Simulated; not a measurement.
# ZrSe2F: the cost of one run

Program: an electronic-structure code. Level of theory: DFT PBE+D3(BJ), scalar-relativistic, plane waves, PAW. These are calculated values, not measurements.

5 further runs of the same task are left out: 1 that didn't finish, 4 set aside as unsound or not needed.

### Step 1. The system as given

It takes space group P-3m1 (No. 164, trigonal). Conventional cell: a = 3.755 Å, b = 3.755 Å, c = 32.000 Å, α = 90.00°, β = 90.00°, γ = 120.00°. Zr (site symmetry -3m) has 6 Se at 2.69 Å as nearest neighbours. Se (site symmetry 3m) is surrounded by 3 Zr at 2.69 Å.

As a file:

```cif
data_structure
_symmetry_space_group_name_H-M 'P-3m1'
_symmetry_Int_Tables_number 164
_cell_length_a 3.7546
_cell_length_b 3.7546
_cell_length_c 32.0000
_cell_angle_alpha 90.000
_cell_angle_beta 90.000
_cell_angle_gamma 120.000
_cell_volume 390.68
loop_
_atom_site_label
_atom_site_type_symbol
_atom_site_symmetry_multiplicity
_atom_site_Wyckoff_symbol
_atom_site_fract_x
_atom_site_fract_y
_atom_site_fract_z
_atom_site_occupancy
Zr1 Zr 1 b 0.00000 0.00000 0.50000 1
Se1 Se 2 d 0.33333 0.66667 0.54981 1
```

This sheet was relaxed beforehand with the same method; its gap on the mesh is 0.38 eV.

### Step 3. The grid

Atoms count from 1 in the order of the input.

F is moved over the surface cell at a fixed height above a rigid substrate; the origin of the map has the adsorbate above Se2; the height is held at 2.20 Å.

First coordinate, position of F4 along the first surface vector, from above Se2: 6 values from 0.000 to 0.833, periodic. Second coordinate, position of F4 along the second surface vector, from above Se2: 6 values from 0.000 to 0.833, periodic.

Nothing else is relaxed. Points are written as (first, second).

The two vectors of the plane (Å): (3.755, 0.000, 0.000); (-1.877, 3.252, 0.000).

(The set-up runs are not shown.)

### Step 4. Point (0/6, 0/6) of the map's two axes

Input file input.yaml:

```yaml
crystal:
  lattice:
    - [3.7546339956, 0.0, 0.0]
    - [-1.8773169978, 3.2516084221, 0.0]
    - [0.0, 0.0, 20.1876058539]
  atoms:
    - { symbol: Zr, position: [0.0, 0.0, 0.2770909521] }
    - { symbol: Se, position: [0.3333333333, 0.6666666667, 0.3560405283] }
    - { symbol: Se, position: [0.6666666667, 0.3333333333, 0.1981413759] }
    - { symbol: F, position: [0.3333333333, 0.6666666667, 0.4650182851], spin: 1.0 }
basis:
  ecutwfc: 420
kpoints:
  mp_grid: { grid: [9, 9, 1] }
hamiltonian:
  xc: pbe
  pseudopotentials: { kind: paw, paw: { folder: soft_1 } }
  dispersion: d3bj
scf:
  occupations: { method: gaussian, width: 0.05 }
output:
  forces: true
  eigenvalues: true
  populations: true
magnetization:
  spin_polarized: true
efield:
  axis: 3
  dipole_correction: true
  ramp_width: 0.04
```

Run with:

```console
$ dft run input.yaml --threads 1 --pin off --max-ram 3072MiB --backend cpu --events-out ev --progress --plain --runs-dir out
```

**Question.** How long does this run take on 1 thread of Arm Neoverse V2, shared host, and how much memory does it need?

About 28 s, with a peak of 0.51 GiB.
